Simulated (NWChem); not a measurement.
# C2H6BClSi (SMILES BC1C[SiH]1Cl): levels of theory compared

Wanted: a comparison of 4 runs (HF/STO-3G, HF/3-21G, B3LYP/6-31G*) of C2H6BClSi. 

The calculation is run with NWChem 7.3.0.

## Step 1: Starting point

C2H6BClSi has 11 atoms, charge 0, and is taken as a singlet. SMILES: `BC1C[SiH]1Cl`. Geometry: relaxed at PBE0-D4/def2-TZVP.

Bond lengths: B1–C2 1.501 Å, C2–C3 1.549 Å, C2–Si4 1.895 Å, C3–Si4 1.816 Å, Si4–Cl5 2.034 Å, B1–H6 1.199 Å, B1–H7 1.197 Å, C2–H8 1.089 Å, C3–H9 1.086 Å, C3–H10 1.085 Å, Si4–H11 1.471 Å. Some angles: B1–C2–C3 124.6°, B1–C2–Si4 103.6°, C3–C2–Si4 62.7°, C2–C3–Si4 68.0°, C2–Si4–C3 49.3°, C2–Si4–Cl5 124.5°, C3–Si4–Cl5 121.8°, B1–C2–H8 119.7°, C3–C2–H8 115.3°, Si4–C2–H8 109.1°.

## Step 2: Energy and gradient at HF/STO-3G (run 1)

Contents of mymol.nw:

```
start mymol
memory total 2200 mb

geometry units au noautosym nocenter noautoz
B  -1.49666309 -0.61926325  2.59364911
C   0.12755651  1.10227725  1.03103457
C   2.46439184  0.24075111 -0.50871427
Si -0.43936132 -0.02210980 -2.32039471
Cl -1.94490613 -3.43533312 -3.24806126
H  -1.06807321 -2.84252604  2.68851336
H  -3.30437510  0.21637364  3.66644663
H  -0.16818563  3.13751228  1.11645019
H   3.33083127 -1.49571823  0.15892597
H   3.82518362  1.70396605 -0.96716183
H  -1.20281068  1.90673366 -4.17175939
end

basis spherical bse
* library STO-3G
end

scf
thresh 1e-08
maxiter 80
print low
end

task scf gradient
```

Started as:

```
$ nwchem mymol.nw > mymol.out
```

What it wrote:

```text
[...]
  functions       =    39
[...]
  wavefunction    = RHF
[...]
         Total SCF energy =   -842.859443527078
      One-electron energy =  -1684.628195970480
      Two-electron energy =    581.068761664220
 Nuclear repulsion energy =    260.699990779182
        Time for solution =      3.1s
[...]
                         RHF ENERGY GRADIENTS
    atom               coordinates                        gradient
                 x          y          z           x          y          z
   1 B      -1.496663  -0.619263   2.593649    0.008583   0.014921  -0.021279
   2 C       0.127557   1.102277   1.031035    0.017321  -0.002184   0.022029
   3 C       2.464392   0.240751  -0.508714    0.001774   0.006354   0.006085
   4 Si     -0.439361  -0.022110  -2.320395   -0.009771  -0.048928  -0.002401
   5 Cl     -1.944906  -3.435333  -3.248061    0.007834   0.020174   0.004436
   6 H      -1.068073  -2.842526   2.688513    0.005741  -0.024801   0.000904
   7 H      -3.304375   0.216374   3.666447   -0.018150   0.010166   0.012521
   8 H      -0.168186   3.137512   1.116450   -0.005012   0.006819  -0.004084
   9 H       3.330831  -1.495718   0.158926   -0.001059  -0.005673   0.000876
  10 H       3.825184   1.703966  -0.967162    0.001770   0.003699  -0.002142
  11 H      -1.202811   1.906734  -4.171759   -0.009032   0.019453  -0.016945
[...]
```

It took 4.5 s on 1 thread of AMD EPYC 9R45 (Zen 5), shared host; peak memory 0.099 GiB.

## Step 3: Energy and gradient at HF/3-21G (run 2)

Contents of run.py:

```python
from ase import Atoms
from ase.calculators.nwchem import NWChem

system = Atoms(['B', 'C', 'C', 'Si', 'Cl', 'H', 'H', 'H', 'H', 'H', 'H'], positions=[
    [-0.792000, -0.327700, 1.372500],
    [0.067500, 0.583300, 0.545600],
    [1.304100, 0.127400, -0.269200],
    [-0.232500, -0.011700, -1.227900],
    [-1.029200, -1.817900, -1.718800],
    [-0.565200, -1.504200, 1.422700],
    [-1.748600, 0.114500, 1.940200],
    [-0.089000, 1.660300, 0.590800],
    [1.762600, -0.791500, 0.084100],
    [2.024200, 0.901700, -0.511800],
    [-0.636500, 1.009000, -2.207600],
])

calc = NWChem(
    label='geom',
    theory='scf',
    memory='2200 mb',
    basis='3-21G',
    basispar='spherical bse',
    scf={'nopen': '0', 'rhf': None, 'thresh': '1e-08', 'maxiter': '80'},
)
system.calc = calc

forces = system.get_forces()
e = system.get_potential_energy()
print(f"E = {e:.6f} eV")
print("forces (eV/A):")
for s, f in zip(system.symbols, forces):
    print(f"{s:2s} {f[0]:10.5f} {f[1]:10.5f} {f[2]:10.5f}")
print("dipole (e A):", system.get_dipole_moment().round(4))
```

Started as:

```
$ export ASE_NWCHEM_COMMAND="nwchem PREFIX.nwi > PREFIX.nwo"
$ python run.py
```

What it wrote:

```text
E = -23075.534816 eV
forces (eV/A):
B    -0.16280   -0.38500    1.10064
C    -0.53191    0.97296    0.11159
C     1.51608   -0.24611    0.39230
Si    0.10835    2.19783   -1.12918
Cl   -0.92940   -2.18436   -0.62570
H    -0.07446    0.19324    0.00257
H     0.11940   -0.10886   -0.10475
H     0.21505   -0.37142    0.22466
H    -0.08099    0.33553   -0.07852
H    -0.22878   -0.27609    0.10799
H     0.04937   -0.12773   -0.00154
dipole (e A): [ 0.304   0.4953 -0.1543]
```

The calculator wrote geom.nwi:

```
title "geom"

permanent_dir geom

scratch_dir geom

start geom

geometry units angstrom nocenter noautosym noautoz
  B  -7.9200000000000004e-01 -3.2769999999999999e-01 1.3725000000000001e+00
  C  6.7500000000000004e-02 5.8330000000000004e-01 5.4559999999999997e-01
  C  1.3041000000000000e+00 1.2740000000000001e-01 -2.6919999999999999e-01
  Si -2.3250000000000001e-01 -1.1700000000000000e-02 -1.2279000000000000e+00
  Cl -1.0291999999999999e+00 -1.8179000000000001e+00 -1.7188000000000001e+00
  H  -5.6520000000000004e-01 -1.5042000000000000e+00 1.4227000000000001e+00
  H  -1.7485999999999999e+00 1.1450000000000000e-01 1.9401999999999999e+00
  H  -8.8999999999999996e-02 1.6603000000000001e+00 5.9079999999999999e-01
  H  1.7625999999999999e+00 -7.9149999999999998e-01 8.4099999999999994e-02
  H  2.0242000000000000e+00 9.0169999999999995e-01 -5.1180000000000003e-01
  H  -6.3649999999999995e-01 1.0089999999999999e+00 -2.2075999999999998e+00
end

memory 2200 mb

basis spherical bse noprint
   * library 3-21G
end

scf
  nopen 0
  rhf
  thresh 1e-08
  maxiter 80
end

task scf gradient
```

geom.nwo:

```text
Northwest Computational Chemistry Package (NWChem) 7.3.0
             --------------------------------------------------------

           Job information
           ---------------

    nwchem branch   = 7.3.0
    use scalapack   = T
    input           = geom.nwi
    prefix          = geom.
    data base       = geom/geom.db
    status          = startup
    nproc           =        1

           Memory information
           ------------------

    heap     =     72089596 doubles =      550.0 Mbytes
    stack    =     72089601 doubles =      550.0 Mbytes
    global   =    144179200 doubles =     1100.0 Mbytes (distinct from heap & stack)
    total    =    288358397 doubles =     2200.0 Mbytes
    verify   = yes
    hardfail = no

[... 136 lines left out ...]
 Total energy =    -849.583335
[... 1 line left out ...]
 2-e energy   =     575.808248
[... 8 lines left out ...]
 Convergence threshold     :          1.000E-08
[... 12 lines left out ...]
       Final RHF  results
[... 3 lines left out ...]
      One-electron energy =  -1687.727171112154
[... 1 line left out ...]
 Nuclear repulsion energy =    260.700009495845
[... 45 lines left out ...]
                       ROHF Final Molecular Orbital Analysis
[... 251 lines left out ...]
                         RHF ENERGY GRADIENTS

    atom               coordinates                        gradient
                 x          y          z           x          y          z
   1 B      -1.496663  -0.619263   2.593649    0.003166   0.007487  -0.021404
   2 C       0.127557   1.102277   1.031034    0.010344  -0.018921  -0.002170
   3 C       2.464392   0.240751  -0.508714   -0.029483   0.004786  -0.007629
[... 7 lines of this table left out ...]
  11 H      -1.202811   1.906734  -4.171759   -0.000960   0.002484   0.000030

                 ----------------------------------------
                 |  Time  |  1-e(secs)   |  2-e(secs)   |
                 ----------------------------------------
                 |  CPU   |       0.00   |       1.00   |
                 ----------------------------------------
                 |  WALL  |       0.00   |       1.00   |
                 ----------------------------------------

 Task  times  cpu:        4.4s     wall:        4.4s
 Total times  cpu:        4.4s     wall:        4.4s
```

It took 5.7 s on 1 thread of AMD EPYC 9R45 (Zen 5), shared host; peak memory 0.1 GiB.

Run 3 isn't shown in full; the table further down has it.

## Step 4: Energy and gradient at B3LYP/6-31G(d) (Cartesian functions) (run 4)

Contents of c2h6bclsi.nw:

```
start c2h6bclsi
title "C2H6BClSi gradient"
memory 2200 mb

geometry units angstrom noautosym nocenter noautoz
 B     -0.792000    -0.327700     1.372500
 C      0.067500     0.583300     0.545600
 C      1.304100     0.127400    -0.269200
 Si    -0.232500    -0.011700    -1.227900
 Cl    -1.029200    -1.817900    -1.718800
 H     -0.565200    -1.504200     1.422700
 H     -1.748600     0.114500     1.940200
 H     -0.089000     1.660300     0.590800
 H      1.762600    -0.791500     0.084100
 H      2.024200     0.901700    -0.511800
 H     -0.636500     1.009000    -2.207600
end

basis cartesian
 B library 6-31G*
 C library 6-31G*
 Si library 6-31G*
 Cl library 6-31G*
 H library 6-31G*
end

dft
 xc b3lyp
 grid fine
 convergence energy 1e-08
 maxiter 100
 mulliken
 print medium
end

task dft gradient
```

Started as:

```
$ nwchem c2h6bclsi.nw > c2h6bclsi.out
```

What it wrote:

```text
[...]
          Wavefunction type:  closed shell.
          No. of atoms     :    11
          No. of electrons :    54
[...]
          Charge           :     0
          Spin multiplicity:     1
[...]
          AO basis - number of functions:    95
[...]
              XC Information
              --------------
                         B3LYP Method XC Potential
                     Hartree-Fock (Exact) Exchange  0.200
                        Slater Exchange Functional  0.800 local
                    Becke 1988 Exchange Functional  0.720 non-local
              Lee-Yang-Parr Correlation Functional  0.810
                  VWN I RPA Correlation Functional  0.190 local
[...]
 d= 0,ls=0.0,diis     1   -854.2995624437 -1.11D+03  1.17D-02  6.39D-01     2.9
[...]
 d= 0,ls=0.0,diis    10   -854.3638503979 -1.31D-09  2.61D-07  6.31D-10    22.7
         Total DFT energy =     -854.363850397852
      One electron energy =    -1693.996223584473
           Coulomb energy =      645.336403873379
    Exchange-Corr. energy =      -66.404040182604
 Nuclear repulsion energy =      260.700009495845
[...]
  wavefunction    = closed shell
                         DFT ENERGY GRADIENTS
    atom               coordinates                        gradient
                 x          y          z           x          y          z
   1 B      -1.496663  -0.619263   2.593649    0.002177   0.002633  -0.005082
   2 C       0.127557   1.102277   1.031034    0.000649  -0.003448  -0.003254
   3 C       2.464392   0.240751  -0.508714   -0.006042   0.000047  -0.001343
   4 Si     -0.439361  -0.022110  -2.320395    0.002352  -0.006848   0.007090
   5 Cl     -1.944906  -3.435333  -3.248061    0.004487   0.010040   0.003770
   6 H      -1.068073  -2.842526   2.688513    0.000488  -0.000445  -0.000522
   7 H      -3.304375   0.216374   3.666446    0.000079   0.000347  -0.000051
   8 H      -0.168186   3.137512   1.116450   -0.000305  -0.001949  -0.000928
   9 H       3.330831  -1.495718   0.158926   -0.001721   0.001374  -0.000760
  10 H       3.825183   1.703966  -0.967162   -0.002331  -0.001295   0.000287
  11 H      -1.202811   1.906734  -4.171759    0.000165  -0.000457   0.000792
[...]
```

Run time: 32 s. Hardware: 1 thread of AMD EPYC 9R45 (Zen 5), shared host; peak memory 0.13 GiB.

## Step 5: All runs side by side

```tsv
run	level	iteration cap	module	energy (Eh)	largest force (eV/Å)	wall time
1	HF/STO-3G	80	scf	-842.859444	2.569	4.5 s
2	HF/3-21G	80	scf	-848.010270	2.473	5.7 s
3	B3LYP/6-31G* (spherical functions)	100	dft	-854.356996	0.590	32 s
4	B3LYP/6-31G* (Cartesian functions)	100	dft	-854.363850	0.598	32 s
```

## Step 6: Outcome

```
                       quantity          value
            run 4: total energy  -854.36385 Eh
           run 4: dipole moment         2.37 D
             run 4: HOMO energy       -6.93 eV
             run 4: LUMO energy       -0.66 eV
           run 4: HOMO–LUMO gap        6.27 eV
run 4: largest force on an atom     0.598 eV/Å
```

In words: Over runs 2, 3, 4 the dipole moment (its size) runs from 2.37 D (B3LYP/6-31G*) to 2.89 D (HF/3-21G). The two ends differ in method and basis. Over runs 2, 3, 4 the HOMO–LUMO gap runs from 6.27 eV (B3LYP/6-31G*) to 12.67 eV (HF/3-21G). In run 1 the basis is minimal, so the values are rough. All runs together took 73 s, the longest 32 s.
